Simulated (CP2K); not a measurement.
**C2H5BF (SMILES [CH2]B(C)F) at PM6**

Aim: the vertical electron affinity of C2H5BF at PM6, from 2 runs. 

The results are computed with CP2K 2026.2.

2 further runs of the same task are left out: 2 set aside as unsound or not needed.

### Step 1. Starting point

The species is C2H5BF (9 atoms), meant as a doublet with charge 0. SMILES: `[CH2]B(C)F`. Geometry: relaxed at GFN2-xTB. This is one conformer, not always the lowest.

Bond lengths: C1–B2 1.519 Å, B2–C3 1.583 Å, B2–F4 1.340 Å, C1–H5 1.078 Å, C1–H6 1.077 Å, C3–H7 1.087 Å, C3–H8 1.090 Å, C3–H9 1.087 Å. Some angles: C1–B2–C3 124.3°, C1–B2–F4 117.3°, C3–B2–F4 118.3°, B2–C1–H5 122.4°, B2–C1–H6 123.3°, B2–C3–H7 112.7°, B2–C3–H8 110.0°, B2–C3–H9 112.0°, H5–C1–H6 114.3°, H7–C3–H8 106.6°.

### Step 2. Energy and forces at PM6

Contents of qs.inp:

```
&GLOBAL
  PROJECT_NAME qs
  RUN_TYPE ENERGY_FORCE
  PRINT_LEVEL MEDIUM
&END GLOBAL
&FORCE_EVAL
  METHOD Quickstep
  &DFT
    MULTIPLICITY 2
    SPIN_POLARIZED T
    &QS
      METHOD PM6
      EPS_DEFAULT 1.0E-10
      &SE
        &COULOMB
          CUTOFF [angstrom] 50
          RC_RANGE [angstrom] 0
        &END COULOMB
        &EXCHANGE
          CUTOFF [angstrom] 50
          RC_RANGE [angstrom] 0
        &END EXCHANGE
      &END SE
    &END QS
    &POISSON
      PERIODIC NONE
      POISSON_SOLVER ANALYTIC
    &END POISSON
    &SCF
      SCF_GUESS ATOMIC
      EPS_SCF 1.0E-06
      MAX_SCF 40
      &OT
        MINIMIZER DIIS
        PRECONDITIONER FULL_ALL
      &END OT
      &OUTER_SCF
        EPS_SCF 1.0E-06
        MAX_SCF 10
      &END OUTER_SCF
    &END SCF
    &PRINT
      &MOMENTS
        PERIODIC F
        REFERENCE COM
        MAX_MOMENT 1
      &END MOMENTS
      &MO_CUBES
        NLUMO 5
        NHOMO -1
        WRITE_CUBE F
      &END MO_CUBES
      &HIRSHFELD OFF
      &END HIRSHFELD
    &END PRINT
  &END DFT
  &SUBSYS
    &CELL
      ABC 14.1 15.7 15.4
      PERIODIC NONE
    &END CELL
    &COORD
      C      6.354780     9.047075     6.992735
      B      6.989800     7.696205     7.274775
      C      7.184860     7.086075     8.721975
      F      7.427440     6.991015     6.222865
      H      6.236780     9.431735     5.992715
      H      5.983250     9.698765     7.764935
      H      6.391250     7.371215     9.407285
      H      8.116750     7.448485     9.155975
      H      7.251290     6.001235     8.701165
    &END COORD
  &END SUBSYS
  &PRINT
    &FORCES ON
    &END FORCES
  &END PRINT
&END FORCE_EVAL
```

The run is started by

```bash
OMP_NUM_THREADS=1 cp2k.psmp -i qs.inp -o qs.out
```

Log:

```text
CP2K| version string:                                       CP2K version 2026.2
[...]
 GLOBAL| Method name                                                        CP2K
[...]
 GLOBAL| Run type                                                   ENERGY_FORCE
[...]
                             - Atoms:                                          9
[...]
                             - Spherical basis functions:                     21
[...]
 Number of electrons:                                                         12
[...]
     1 OT DIIS     0.15E+00    0.0     0.22920149       -26.1682367179 -2.62E+01
[...]
     5 OT DIIS     0.15E+00    0.0     0.00000028       -30.8722245570 -3.12E-10
  *** SCF run converged in     5 steps ***
  Core-core repulsion energy [eV]:                           1297.23920864559273
  Core Hamiltonian energy [eV]:                             -1380.37208144934334
  Two-electron integral energy [eV]:                        -1513.88616024417570
  Electronic energy [eV]:                                   -2137.31516157143096
  Total energy [eV]:                                         -840.07595292583869
  Atomic reference energy [eV]:                               837.15363861627725
  Heat of formation [kcal/mol]:                               -67.39017425479409
[...]
 SE_DIPOLE| Moment [Debye]          0.49414700      -1.01294119      -1.34314406
 SE_DIPOLE| Derivative [a.u.]       0.00000000       0.00000000       0.00000000
 *** WARNING in qs_scf_post_se.F:140 :: Printing of MO cube files not ***
 *** implemented for Semi-Empirical method.                           ***
 ENERGY| Total FORCE_EVAL ( QS ) energy [hartree]            -30.872224556999051
 FORCES| Atomic forces [hartree/bohr]
 FORCES|   Atom     x               y               z               |f|
 FORCES|      1 -1.13386566E-02  2.36825542E-02 -5.98793474E-03   2.69310948E-02
 FORCES|      2  8.22484879E-03 -1.73758651E-02  1.10853798E-02   2.21913152E-02
 FORCES|      3  7.30410320E-04  1.03188511E-04 -3.34865757E-03   3.42894366E-03
 FORCES|      4  3.79039352E-04 -9.20039381E-04  5.99220748E-04   1.16155447E-03
 FORCES|      5  7.71051092E-04 -2.02930535E-03  2.94902963E-03   3.66188145E-03
 FORCES|      6  2.32711376E-03 -4.32010158E-03 -1.46932285E-03   5.12226959E-03
 FORCES|      7 -2.69739079E-03  1.28469443E-03 -1.43148879E-03   3.31293178E-03
 FORCES|      8  2.30574300E-03  2.18270161E-03 -1.51089900E-03   3.51617020E-03
 FORCES|      9 -7.02158876E-04 -2.60782734E-03 -8.85327226E-04   2.84211098E-03
 FORCES| Sum     7.42461648E-16  4.85722573E-17 -2.77555756E-17
 FORCES| Total atomic force                                       7.44566273E-16
[...]
```

Run time: 1.4 s. Hardware: 1 thread of Arm Neoverse N1, shared host; peak memory 0.14 GiB.

### Step 3. The singlet anion

Contents of calc.inp:

```
&GLOBAL
  PROJECT_NAME calc
  RUN_TYPE ENERGY_FORCE
  PRINT_LEVEL MEDIUM
&END

&FORCE_EVAL
  METHOD QUICKSTEP
  &DFT
    CHARGE -1
    &QS
      METHOD PM6
      EPS_DEFAULT 1.0E-10
      &SE
        &COULOMB
          CUTOFF [angstrom] 50
          RC_RANGE [angstrom] 0
        &END
        &EXCHANGE
          CUTOFF [angstrom] 50
          RC_RANGE [angstrom] 0
        &END
      &END
    &END
    &POISSON
      PERIODIC NONE
      POISSON_SOLVER ANALYTIC
    &END
    &SCF
      SCF_GUESS ATOMIC
      EPS_SCF 1.0E-06
      MAX_SCF 40
      &OT
        MINIMIZER CG
        PRECONDITIONER FULL_SINGLE_INVERSE
      &END
      &OUTER_SCF
        EPS_SCF 1.0E-06
        MAX_SCF 8
      &END
    &END
    &PRINT
      &MOMENTS
        PERIODIC F
        REFERENCE COM
        MAX_MOMENT 1
      &END
      &MO_CUBES
        NLUMO 3
        NHOMO -1
        WRITE_CUBE F
      &END
      &HIRSHFELD OFF
      &END
    &END
  &END
  &SUBSYS
    &CELL
      ABC 14.1 15.7 15.4
      PERIODIC NONE
    &END
    &COORD
      C      6.354780     9.047075     6.992735
      B      6.989800     7.696205     7.274775
      C      7.184860     7.086075     8.721975
      F      7.427440     6.991015     6.222865
      H      6.236780     9.431735     5.992715
      H      5.983250     9.698765     7.764935
      H      6.391250     7.371215     9.407285
      H      8.116750     7.448485     9.155975
      H      7.251290     6.001235     8.701165
    &END
  &END
  &PRINT
    &FORCES ON
    &END
  &END
&END
```

The run is started by

```bash
OMP_NUM_THREADS=1 cp2k.psmp calc.inp > calc.out
```

Log:

```text
CP2K| version string:                                       CP2K version 2026.2
[...]
 GLOBAL| Method name                                                        CP2K
[...]
 GLOBAL| Run type                                                   ENERGY_FORCE
[...]
                             - Atoms:                                          9
[...]
                             - Spherical basis functions:                     21
[...]
 Number of electrons:                                                         24
[...]
     1 OT CG       0.80E-01    0.0     0.40059627       -26.4220969850 -2.64E+01
[...]
     9 OT CG       0.22E+00    0.0     0.00000052       -30.9098446972 -4.68E-11
  *** SCF run converged in     9 steps ***
  Core-core repulsion energy [eV]:                           1297.23920864559273
  Core Hamiltonian energy [eV]:                             -1404.61491321101153
  Two-electron integral energy [eV]:                        -1467.44788887594882
  Electronic energy [eV]:                                   -2138.33885764898605
  Total energy [eV]:                                         -841.09964900339344
  Atomic reference energy [eV]:                               837.15363861627725
  Heat of formation [kcal/mol]:                               -90.99716848695107
[...]
 SE_DIPOLE| Moment [Debye]         -1.04469626       2.22776714      -1.66056350
 SE_DIPOLE| Derivative [a.u.]       0.00000000       0.00000000       0.00000000
 *** WARNING in qs_scf_post_se.F:140 :: Printing of MO cube files not ***
 *** implemented for Semi-Empirical method.                           ***
 ENERGY| Total FORCE_EVAL ( QS ) energy [hartree]            -30.909844697257924
 FORCES| Atomic forces [hartree/bohr]
 FORCES|   Atom     x               y               z               |f|
 FORCES|      1  1.39409152E-02 -3.03018584E-02  7.00143749E-03   3.40818407E-02
 FORCES|      2 -3.96152408E-02  7.94276477E-02  5.25606483E-03   8.89142550E-02
 FORCES|      3  8.49844846E-03 -1.31541317E-02  1.57433416E-02   2.22060265E-02
 FORCES|      4  1.28850862E-02 -2.28930999E-02 -2.15037298E-02   3.39489302E-02
 FORCES|      5  2.81308376E-03 -6.68786132E-03  1.04508042E-02   1.27224305E-02
 FORCES|      6  5.39038933E-03 -1.06444780E-02 -6.42999363E-03   1.35538197E-02
 FORCES|      7 -2.83413898E-03  2.34346790E-03 -5.22197103E-03   6.38695288E-03
 FORCES|      8  7.06117640E-04  2.89335884E-03 -3.43113087E-03   4.54343334E-03
 FORCES|      9 -1.78466073E-03 -9.83045126E-04 -1.86482285E-03   2.76205647E-03
 FORCES| Sum     4.37150316E-16 -6.93889390E-17 -8.32667268E-16
 FORCES| Total atomic force                                       9.43000532E-16
[...]
```

Wall time 1.1 s (1 thread of Arm Neoverse N1, shared host); peak memory 0.14 GiB.

### Step 4. Results

Level: PM6.

| quantity | value |
| --- | --- |
| doublet C2H5BF: total energy | -30.87222 Eh |
| doublet C2H5BF: dipole moment | 1.75 D |
| doublet C2H5BF: heat of formation at this unrelaxed shape | -67.4 kcal/mol |
| doublet C2H5BF: largest force on an atom | 1.385 eV/Å |
| singlet anion: total energy | -30.90984 Eh |
| singlet anion: heat of formation at this unrelaxed shape | -91.0 kcal/mol |
| singlet anion: largest force on an atom | 4.572 eV/Å |
| vertical electron affinity (to the singlet anion) | 1.024 eV |

What this shows: At fixed nuclei the extra electron is bound by 1.02 eV (24 kcal/mol). The largest force (doublet C2H5BF) is 1.38 eV/Å: the shape isn't a stationary point for this species at this level. A minimal valence basis can't be trusted even for the sign of an electron affinity.
